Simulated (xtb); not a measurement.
# doublet MnO3F−, step by step, part 2 of 2

xtb 6.7.1.

## 3. Anion: vibrational wavenumbers at GFN1-xTB (run 2)

The input, start.xyz:

```xyz
5
FMnO3
Mn    -0.036061     0.101416     0.076891
O      0.047594    -0.059519     1.634938
O      1.470468    -0.030107    -0.555856
O     -0.757725     1.331266    -0.576846
F     -0.724276    -1.343056    -0.579127
```

On the command line:

```
$ xtb start.xyz -c -1 --uhf 1 --gfn 1 --hess | tee run.log
```

Standard output:

```text
* xtb version 6.7.1
   ID    Z sym.   atoms
    1   25 Mn     1
    2    8 O      2-4
    3    9 F      5

           -------------------------------------------------
          |                Calculation Setup                |
           -------------------------------------------------

          program call               : xtb start.xyz -c -1 --uhf 1 --gfn 1 --hess
          coordinate file            : start.xyz
          omp threads                :                     1

           -------------------------------------------------
          |                 G F N 1 - x T B                 |
           -------------------------------------------------

      * Hamiltonian:
        H0-scaling (s, p, d)           1.850000    2.250000    2.000000
        zeta-weighting                 0.000000
      * Dispersion:
        s8                             2.400000
        a1                             0.630000
        a2                             5.000000
        s9                             0.000000
      * Repulsion:
        kExp                           1.500000
        rExp                           1.000000
      * Coulomb:
        alpha                          2.000000
        third order                    atomic
        anisotropic                    false
      * Halogen bond correction:
        rad-scale                      1.300000
        damping                        0.440000

          ...................................................
          :                      SETUP                      :
          :.................................................:
          :  # basis functions                  26          :
          :  # atomic orbitals                  25          :
          :  # shells                           11          :
          :  # electrons                        33          :
          :  # halogen bonds                     0          :
          :  max. iterations                   250          :
          :  Hamiltonian                  GFN1-xTB          :
          :  restarted?                      false          :
          :  GBSA solvation                  false          :
          :  PC potential                    false          :
          :  electronic temp.          300.0000000     K    :
          :  accuracy                    1.0000000          :
          :  -> integral cutoff          0.2500000E+02      :
          :  -> integral neglect         0.1000000E-07      :
          :  -> SCF convergence          0.1000000E-05 Eh   :
          :  -> wf. convergence          0.2000000E-04 e    :
          :  Broyden damping             0.4000000          :
          :  net charge                         -1          :
          :  unpaired electrons                  1          :
          ...................................................

 iter      E             dE          RMSdq      gap      omega  full diag
   1     -5.8148568 -0.581486E+01  0.327E+01    0.36       0.0  T
   2      0.4782541  0.629311E+01  0.368E+01    2.69       1.0  T
   3     -8.9857016 -0.946396E+01  0.240E+01    0.32       1.0  T
   4     -4.3141483  0.467155E+01  0.339E+01    0.09       1.0  T
   5     -6.7447397 -0.243059E+01  0.307E+01    0.63       1.0  T
   6    -21.5357066 -0.147910E+02  0.380E+00    0.20       1.0  T
   7    -16.1225067  0.541320E+01  0.156E+01    0.34       1.0  T
   8    -17.7195764 -0.159707E+01  0.154E+01    0.13       1.0  T
   9    -17.6649697  0.546067E-01  0.153E+01    0.26       1.0  T
  10    -19.8981033 -0.223313E+01  0.100E+01    0.32       1.0  T
  11    -21.6891234 -0.179102E+01  0.167E+00    0.40       1.0  T
  12    -21.6996727 -0.105492E-01  0.147E+00    0.40       1.0  T
  13    -21.7357686 -0.360959E-01  0.734E-01    0.39       1.0  T
  14    -21.7425686 -0.679997E-02  0.341E-01    0.39       1.0  T
  15    -21.7432177 -0.649089E-03  0.253E-01    0.38       1.0  T
  16    -21.7438989 -0.681197E-03  0.114E-01    0.38       1.0  T
  17    -21.7441413 -0.242439E-03  0.192E-02    0.37       2.3  T
  18    -21.7441479 -0.656816E-05  0.759E-03    0.37       5.9  T
  19    -21.7441491 -0.120913E-05  0.125E-03    0.37      35.9  T
  20    -21.7441491 -0.304631E-07  0.344E-04    0.37     129.9  T
  21    -21.7441491 -0.162904E-08  0.198E-04    0.37     225.9  T
  22    -21.7441491 -0.595790E-09  0.613E-05    0.37     729.1  T

   *** convergence criteria satisfied after 22 iterations ***

         #    Occupation            Energy/Eh            Energy/eV
      -------------------------------------------------------------
         1        2.0000           -0.6498103             -17.6822
       ...           ...                  ...                  ...
        11        2.0000           -0.3758748             -10.2281
        12        2.0000           -0.3707118             -10.0876
        13        2.0000           -0.3697459             -10.0613
        14        2.0000           -0.3543050              -9.6411
        15        2.0000           -0.3464136              -9.4264
        16        2.0000           -0.3362626              -9.1502
        17        0.9993           -0.2623511              -7.1389 (HOMO)
        18        0.0007           -0.2485784              -6.7642 (LUMO)
        19                         -0.2244285              -6.1070
        20                         -0.1885134              -5.1297
        21                         -0.1737839              -4.7289
        22                          0.3149444               8.5701
       ...                                ...                  ...
        25                          0.6359638              17.3055
      -------------------------------------------------------------
                  HL-Gap            0.0137728 Eh            0.3748 eV
             Fermi-level           -0.2773858 Eh           -7.5481 eV

 SCC (total)                   0 d,  0 h,  0 min,  0.005 sec
 SCC setup                      ...        0 min,  0.000 sec (  1.189%)
 Dispersion                     ...        0 min,  0.000 sec (  0.487%)
 classical contributions        ...        0 min,  0.000 sec (  0.090%)
 integral evaluation            ...        0 min,  0.001 sec ( 17.916%)
 iterations                     ...        0 min,  0.003 sec ( 53.747%)
 molecular gradient             ...        0 min,  0.001 sec ( 24.545%)
 printout                       ...        0 min,  0.000 sec (  1.787%)

         :::::::::::::::::::::::::::::::::::::::::::::::::::::
         ::                     SUMMARY                     ::
         :::::::::::::::::::::::::::::::::::::::::::::::::::::
         :: total energy             -21.667525697523 Eh    ::
         :: gradient norm              0.000511422175 Eh/a0 ::
         :: HOMO-LUMO gap              0.374776768606 eV    ::
         ::.................................................::
         :: SCC energy               -21.744149128477 Eh    ::
         :: -> electrostatic           0.219400408010 Eh    ::
         :: repulsion energy           0.077822615527 Eh    ::
         :: dispersion energy         -0.001199184574 Eh    ::
         :: halogen bond corr.         0.000000000000 Eh    ::
         :: add. restraining           0.000000000000 Eh    ::
         :: total charge              -1.000000000000 e     ::
         :::::::::::::::::::::::::::::::::::::::::::::::::::::

           -------------------------------------------------
          |                Numerical Hessian                |
           -------------------------------------------------
step length          :   0.00500
SCC accuracy         :   0.30000
Hessian scale factor :   1.00000
frozen atoms in %    :   0.00000    0
RMS gradient         :   0.00051
estimated CPU  time      0.00 min

writing file <hessian>, containing the non-mass-weighted Hessian matrix in atomic units (Eₕ/Bohr²).

 projected vibrational frequencies (cm⁻¹)
eigval :       -0.00    -0.00    -0.00     0.00     0.00     0.00
eigval :      132.64   181.23   266.09   284.79   302.16   536.99
eigval :      840.86   893.39  1000.97
           -------------------------------------------------
          |                Property Printout                |
           -------------------------------------------------

    * Orbital Energies and Occupations

         #    Occupation            Energy/Eh            Energy/eV
      -------------------------------------------------------------
         1        2.0000           -0.6498104             -17.6822
       ...           ...                  ...                  ...
         5        2.0000           -0.4145480             -11.2804
         6        2.0000           -0.4127523             -11.2316
         7        2.0000           -0.4064237             -11.0594
         8        2.0000           -0.4037058             -10.9854
         9        2.0000           -0.3994703             -10.8701
        10        2.0000           -0.3915189             -10.6538
        11        2.0000           -0.3758749             -10.2281
        12        2.0000           -0.3707118             -10.0876
        13        2.0000           -0.3697459             -10.0613
        14        2.0000           -0.3543050              -9.6411
        15        2.0000           -0.3464136              -9.4264
        16        2.0000           -0.3362625              -9.1502
        17        0.9993           -0.2623513              -7.1389 (HOMO)
        18        0.0007           -0.2485785              -6.7642 (LUMO)
        19                         -0.2244287              -6.1070
        20                         -0.1885135              -5.1297
        21                         -0.1737841              -4.7289
        22                          0.3149442               8.5701
        23                          0.5395547              14.6820
        24                          0.5676166              15.4456
        25                          0.6359636              17.3055
      -------------------------------------------------------------
                  HL-Gap            0.0137727 Eh            0.3748 eV
             Fermi-level           -0.2773859 Eh           -7.5481 eV

  Mulliken/CM5 charges         n(s)   n(p)   n(d)
     1      0.54259  1.19302   0.373  0.892  5.192
     2     -0.41666 -0.61328   1.822  4.595  0.000
     3     -0.43520 -0.60050   1.824  4.611  0.000
     4     -0.41671 -0.61328   1.822  4.595  0.000
     5     -0.27402 -0.36597   1.869  5.405  0.000

Wiberg/Mayer (AO) data.
largest (>0.10) Wiberg bond orders for each atom

 ---------------------------------------------------------------------------
     #   Z sym  total        # sym  WBO       # sym  WBO       # sym  WBO
 ---------------------------------------------------------------------------
     1  25      6.516 --     2      1.889     4      1.889     3      1.782
                             5      0.956
     2   8      2.394 --     1      1.889     4      0.206     3      0.204
     3   8      2.261 --     1      1.782     4      0.204     2      0.204
     4   8      2.394 --     1      1.889     2      0.206     3      0.204
     5   9      1.217 --     1      0.956
 ---------------------------------------------------------------------------

Topologies differ in total number of bonds
Writing topology from bond orders to xtbtopo.mol

 dipole moment from electron density (au)
     X       Y       Z
  -0.5728  -0.3258   0.0048  total (Debye):    1.675

           -------------------------------------------------
          |               Frequency Printout                |
           -------------------------------------------------
 projected vibrational frequencies (cm⁻¹)
eigval :       -0.00    -0.00    -0.00     0.00     0.00     0.00
eigval :      132.64   181.23   266.09   284.79   302.16   536.99
eigval :      840.86   893.39  1000.97
 reduced masses (amu)
    1:     19.46    2:     21.97    3:     18.45    4:     20.04    5:     20.72    6:     19.07
Molecule has the following symmetry elements: (sigma)
It seems to be the Cs point group
    7:     17.76    8:     16.95    9:     19.61   10:     19.60   11:     19.20   12:     22.79
   13:     18.67   14:     17.44   15:     20.36
 IR intensities (km·mol⁻¹)
    1:      1.38    2:      7.04    3:      6.08    4:      4.57    5:      6.61    6:      0.64
    7:      4.32    8:      1.86    9:     28.78   10:     14.39   11:     13.25   12:     58.53
   13:     63.24   14:     72.09   15:    116.04
 Raman intensities (Ä⁴*amu⁻¹)
    1:      0.00    2:      0.00    3:      0.00    4:      0.00    5:      0.00    6:      0.00
    7:      0.00    8:      0.00    9:      0.00   10:      0.00   11:      0.00   12:      0.00
   13:      0.00   14:      0.00   15:      0.00
 output can be read by thermo (or use thermo option).
 writing <g98.out> molden fake output.
 recommended (thermochemical) frequency scaling factor: 1.0
           -------------------------------------------------
          |             Thermodynamic Functions             |
           -------------------------------------------------

cs  symmetry found (for desy threshold:  0.10E+00) used in thermo

          ...................................................
          :                      SETUP                      :
          :.................................................:
          :  # frequencies                           9      :
          :  # imaginary freq.                       0      :
          :  linear?                             false      :
          :  only rotor calc.                    false      :
          :  symmetry                               cs      :
          :  rotational number                       1      :
          :  scaling factor                  1.0000000      :
          :  rotor cutoff                   50.0000000 cm⁻¹ :
          :  imag. cutoff                  -20.0000000 cm⁻¹ :
          :.................................................:

    mode    ω/cm⁻¹     T·S(HO)/kcal·mol⁻¹    T·S(FR)/kcal·mol⁻¹   T·S(vib)
   ------------------------------------------------------------------------
       1    132.64    -0.86685 ( 98.02%)    -0.76722 (  1.98%)    -0.86488
       2    181.23    -0.69041 ( 99.42%)    -0.67483 (  0.58%)    -0.69032
       3    266.09    -0.48345 ( 99.88%)    -0.56113 (  0.12%)    -0.48354
       4    284.79    -0.44863 ( 99.91%)    -0.54102 (  0.09%)    -0.44872
   ------------------------------------------------------------------------

   temp. (K)  partition function   enthalpy   heat capacity  entropy
                                   cal/mol     cal/K/mol   cal/K/mol   J/K/mol
 298.15  VIB   9.84                 1847.168     11.507     10.733
         ROT  0.976E+05              888.727      2.981     25.810
         INT  0.960E+06             2735.895     14.487     36.543
         TR   0.412E+26             1481.212      4.968     40.309
         TOT                        4217.1073    19.4554    76.8526   321.5512

       T/K    H(0)-H(T)+PV         H(T)/Eh          T*S/Eh         G(T)/Eh
   ------------------------------------------------------------------------
    298.15    0.672039E-02    0.168334E-01    0.365151E-01   -0.196817E-01
   ------------------------------------------------------------------------

         :::::::::::::::::::::::::::::::::::::::::::::::::::::
         ::                  THERMODYNAMIC                  ::
         :::::::::::::::::::::::::::::::::::::::::::::::::::::
         :: total free energy         -21.687207397571 Eh   ::
         ::.................................................::
         :: total energy              -21.667525697601 Eh   ::
         :: zero point energy           0.010113055041 Eh   ::
         :: G(RRHO) w/o ZPVE           -0.029794755012 Eh   ::
         :: G(RRHO) contrib.           -0.019681699970 Eh   ::
         :::::::::::::::::::::::::::::::::::::::::::::::::::::

           -------------------------------------------------
          | TOTAL ENERGY              -21.667525697601 Eh   |
          | TOTAL ENTHALPY            -21.650692254290 Eh   |
          | TOTAL FREE ENERGY         -21.687207397571 Eh   |
          | GRADIENT NORM               0.000511612155 Eh/α |
          | HOMO-LUMO GAP               0.374775463488 eV   |
           -------------------------------------------------

------------------------------------------------------------------------
------------------------------------------------------------------------
 total:
 * wall-time:     0 d,  0 h,  0 min,  0.099 sec
 *  cpu-time:     0 d,  0 h,  0 min,  0.099 sec
 * ratio c/w:     1.000 speedup
 SCF:
 * wall-time:     0 d,  0 h,  0 min,  0.005 sec
 *  cpu-time:     0 d,  0 h,  0 min,  0.005 sec
 * ratio c/w:     1.000 speedup
 analytical hessian:
 * wall-time:     0 d,  0 h,  0 min,  0.089 sec
 *  cpu-time:     0 d,  0 h,  0 min,  0.089 sec
 * ratio c/w:     1.000 speedup
```

Standard error:

```text
normal termination of xtb
```

It took 0.11 s on 1 thread of Arm Neoverse V1, shared host.

## 4. What came out

The summary covers parts 1 to 2.

| quantity | value |
| --- | --- |
| run 1, GFN1-xTB: total energy at the end | -21.66753 Eh |
| run 1, GFN1-xTB: HOMO energy (partly filled) | -7.14 eV |
| run 1, GFN1-xTB: LUMO energy | -6.76 eV |
| run 1, GFN1-xTB: dispersion energy | -3.15 kJ/mol |
| anion: total energy | -21.66753 Eh |
| anion: HOMO energy (partly filled) | -7.14 eV |
| anion: LUMO energy | -6.76 eV |
| anion: dispersion energy | -3.15 kJ/mol |
| anion: lowest harmonic wavenumber | 133 cm⁻¹ |
| anion: highest harmonic wavenumber | 1001 cm⁻¹ |
| anion: zero-point energy | 26.6 kJ/mol |

What this shows: The optimisation (run 1, GFN1-xTB) took 37 steps and changed the energy by -1.670 eV. Mulliken charges (run 1, GFN1-xTB) run from -0.44 on O3 to +0.54 on Mn1. All 9 modes (anion) are real, so the shape is a minimum at this level.
